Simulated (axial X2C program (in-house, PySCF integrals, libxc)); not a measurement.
# AcAl⁺: EOM-IP-CCSD levels

Wanted for AcAl⁺: EOM-IP-CCSD levels, at the two-component level.

Program: an in-house X2C program for linear molecules on PySCF integrals. Level of theory: two-component X2C with atomic mean-field terms, Ac dyall-cv3z, Al dyall-v3z. These are calculated values, not measurements.

**1. The job**

task.json

```json
{"zs": [89, 13], "q": 1, "bas": ["dyall-cv3z", "dyall-v3z"], "r0": 3.12, "eom": "ip", "rq": 0, "thr": -2.0, "nmax": 95, "grid": [1, 0.96, 1.045, 0.92, 1.09, 1.15]}
```

Keys: zs atomic numbers; q charge; bas basis sets; r0 starting distance in Å; eom kind of EOM run; thr threshold in hartree for freezing inner shells (an s shell follows its p shell); nmax most natural virtual spinors; grid distances as factors.

On the command line:

```console
> python soeom.py task.json out
```

Nuclei are Gaussian, cores are contracted, and the Gaunt term is on.

**2. EOM-IP-CCSD at 3.034 Å**

Reference: the closed shell AcAl; 14 electrons correlated, 92 virtual spinors; roots sought by Ω: 1/2: 4, 3/2: 3, 5/2: 1.

Output:

```text
two-component X2C + atomic mean field  HF
basis functions 251  fitting functions 1249  grid points 5085
iter        total energy     max residual
   1     -25964.500251549     1.74e+01
   2     -25965.526434060     1.57e+01
   3     -25966.191335872     1.36e+01
   4     -25966.907571901     8.71e+00
   5     -25967.401573433     1.60e+00
   6     -25967.467193608     9.10e-01
   7     -25967.516269084     7.95e-01
   8     -25967.531156809     6.59e-01
   9     -25967.539310886     2.32e-01
  10     -25967.541532657     4.23e-02
  11     -25967.542488171     8.41e-02
  12     -25967.542916292     4.87e-02
  13     -25967.543093207     1.82e-02
  14     -25967.543186060     1.95e-02
  15     -25967.543250432     9.76e-03
  16     -25967.543289607     6.98e-03
  17     -25967.543309572     3.80e-03
  18     -25967.543319101     3.29e-03
  19     -25967.543323899     1.61e-03
  20     -25967.543326065     1.24e-03
  21     -25967.543326866     7.49e-04
  22     -25967.543327108     2.59e-04
  23     -25967.543327178     2.24e-04
  24     -25967.543327203     9.20e-05
  25     -25967.543327213     1.02e-04
  26     -25967.543327217     9.92e-05
  27     -25967.543327220     3.62e-05
  28     -25967.543327221     3.21e-05
  29     -25967.543327222     5.97e-05
  30     -25967.543327222     4.88e-05
  31     -25967.543327223     1.82e-05
  32     -25967.543327223     1.06e-05
  33     -25967.543327223     1.45e-05
  34     -25967.543327223     5.69e-06
  35     -25967.543327223     1.09e-06
converged
one-electron -35678.13571470  Coulomb 10004.08386013  exact exchange -468.16153148  xc functional 0.00000000  nuclear repulsion 201.79895617  atomic mean-field constant -27.12889735
correlated 14  virtual 308  natural virtual 92  E(MP2) -0.284813043  MP2 remainder -0.025112846
iter   CCSD correlation   residual
   1     -0.273041568   1.90e-01
   2     -0.284234235   9.68e-02
   3     -0.287337841   5.34e-02
   4     -0.287736451   2.91e-02
   5     -0.288175042   1.53e-02
   6     -0.288269309   8.17e-03
   7     -0.288275583   4.64e-03
   8     -0.288327114   3.57e-03
   9     -0.288301993   2.90e-03
  10     -0.288332097   2.24e-03
  11     -0.288320044   1.54e-03
  12     -0.288333227   1.09e-03
  13     -0.288335857   7.00e-04
  14     -0.288338414   4.05e-04
  15     -0.288340882   2.14e-04
  16     -0.288341729   1.06e-04
  17     -0.288341831   5.47e-05
  18     -0.288342076   3.23e-05
  19     -0.288341983   2.00e-05
  20     -0.288342074   1.32e-05
  21     -0.288342022   9.51e-06
  22     -0.288342034   6.97e-06
(T) -0.016871612  T1 0.0544  D1 0.1331  max T2 0.134
EOM-IP-CCSD roots
2*Omega      energy/Eh   energy/eV  one-particle weight
    1       0.21211829      5.7720      0.938
    1       0.21820397      5.9376      0.912
    1       0.27384930      7.4518      0.001
    1       0.28140815      7.6575      0.008
    3       0.26762953      7.2826      0.000
    3       0.27592540      7.5083      0.000
    3       0.28150549      7.6602      0.000
    5       0.28068061      7.6377      0.000
```

T1 in the output is the amplitude norm over the root of the electron number; divide by √2 for the Lee–Taylor value.

```
  Ω  vertical IE (eV)  above lowest (cm⁻¹)                           spinor  weight
1/2             5.772                    0  29% Ac sσ, 21% Al pπ, 21% Ac dπ    0.94
1/2             5.938                 1340   41% Ac sσ, 30% Al pσ, 8% Al pπ    0.91
```

Run time: 14 s. Hardware: 1 thread of Arm Neoverse V2, shared host; peak memory 0.95 GiB.

**3. EOM-IP-CCSD at 2.913 Å**

```
  Ω  vertical IE (eV)  above lowest (cm⁻¹)                           spinor  weight
1/2             5.827                    0  60% Ac sσ, 13% Al pσ, 12% Ac pσ    0.95
1/2             5.981                 1240  33% Al pπ, 24% Ac dπ, 18% Al pσ    0.90
```

Run time: 14 s. Hardware: 1 thread of Arm Neoverse V2, shared host; peak memory 0.98 GiB.

**4. EOM-IP-CCSD at 3.171 Å**

```
  Ω  vertical IE (eV)  above lowest (cm⁻¹)                           spinor  weight
1/2             5.637                    0  24% Al pπ, 21% Ac dπ, 17% Ac sσ    0.93
1/2             5.987                 2830   54% Ac sσ, 27% Al pσ, 7% Ac pσ    0.91
```

It took 15 s on 1 thread of Arm Neoverse V2, shared host; peak memory 1 GiB.

**5. EOM-IP-CCSD at 2.791 Å**

```
  Ω  vertical IE (eV)  above lowest (cm⁻¹)                           spinor  weight
1/2             5.779                    0  58% Ac sσ, 20% Al pσ, 14% Ac pσ    0.95
1/2             6.159                 3070   38% Al pπ, 33% Ac dπ, 8% Ac pπ    0.91
```

It took 15 s on 1 thread of Arm Neoverse V2, shared host; peak memory 1 GiB.

**6. EOM-IP-CCSD at 3.307 Å**

```
  Ω  vertical IE (eV)  above lowest (cm⁻¹)                           spinor  weight
1/2             5.509                    0  22% Al pπ, 18% Ac dπ, 14% Ac dσ    0.93
1/2             6.038                 4260   59% Ac sσ, 25% Al pσ, 6% Ac pσ    0.90
```

It took 15 s on 1 thread of Arm Neoverse V2, shared host; peak memory 1 GiB.

**7. EOM-IP-CCSD at 3.489 Å**

```
  Ω  vertical IE (eV)  above lowest (cm⁻¹)                           spinor  weight
1/2             5.355                    0  21% Al pσ, 19% Al pπ, 17% Ac dσ    0.93
1/2             6.091                 5930             64% Ac sσ, 23% Al pσ    0.89
```

It took 15 s on 1 thread of Arm Neoverse V2, shared host; peak memory 1 GiB.

**8. Curves of the states**

Energies in eV from the lowest point of the lowest state; states are followed by energy order within each Ω.

```
R (Å)  (1)Ω=1/2  (2)Ω=1/2
2.791    0.6934    1.0734
2.913    0.5450    0.6986
3.034    0.3844    0.5500
3.171    0.2043    0.5550
3.307    0.0864    0.6148
3.489    0.0000    0.7356
```

**9. Outcome**

| quantity | value |
| --- | --- |
| lowest root at 3.034 Å | Ω = 1/2, 5.772 eV |
| next root led by one particle | Ω = 1/2, about 1340 cm⁻¹ higher |
| T1 of the reference | 0.038 |

**Reading.** Removing an electron from the reference determinant of AcAl costs 5.77 eV and empties a spinor of 29% Ac sσ, 21% Al pπ, 21% Ac dπ. The closed-shell reference lies 0.41 eV above the lowest determinant found, so these energies count from an excited configuration. Errors of 0.1 to 0.3 eV are usual at this size, and roots led by higher excitations are left out, so the list is incomplete, and low states of that kind can be missing. T1 or the largest double amplitude of the reference is raised, which lowers the reliability.
